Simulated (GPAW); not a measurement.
CsLi2:

```
CELL_PARAMETERS angstrom
3.96633 0.00000 0.00000
-1.98317 3.43495 0.00000
0.00000 0.00000 10.02838
ATOMIC_POSITIONS crystal
Cs 0.00000 0.00000 0.00000
Li 0.33333 0.66667 0.34863
Li 0.33333 0.66667 0.65137
```

The cell was built by a generator and needn't be a form met in nature.

| Item | Value |
| --- | --- |
| Program | GPAW 26.7.0 |
| Task | relaxation of cell and atoms |
| Functional | RPBE |
| Potentials or basis | the program's PAW data sets (release 1.2.1) made for this functional |
| Cutoff | 800 eV |
| Basis | pw |
| k mesh | 8 × 8 × 3 |
| Occupations | fermi-dirac, width 0.05 eV |
| Spin | no spin polarisation |

At the start: pressure 0.4 GPa; volume 45.54 Å³/atom.

**Question.** Where does the relaxation end?

**Answer.** Over 3 steps the energy falls by 6.9 meV/atom and the volume is 50.07 Å³/atom (+9.9 %); space group P-6m2 (No. 187, to 0.05 Å).

Step by step:
```tsv
step	energy change (eV)	largest force (eV/Å)	pressure (GPa)	volume (Å³)
1	0.0000	0.0260	0.38	136.63
2	-0.0006	0.0254	0.37	136.84
3	-0.0206	0.0105	0.03	150.21
```

Final structure:
```
Cs Li
1.0
     4.13297    0.00000    0.00000
    -2.06649    3.57926    0.00000
     0.00000    0.00000   10.15404
Cs Li
1 2
Direct
  0.00000 0.00000 0.00000
  0.33333 0.66667 0.35090
  0.33333 0.66667 0.64910
```

Caveat: the real-space grid changes only in steps as the cell moves.

Time and hardware: the RPBE cell relaxation behind this (3 atoms in its input) took 90 s of wall time on one thread of Arm Neoverse V2. The host was shared, so the time is rough.
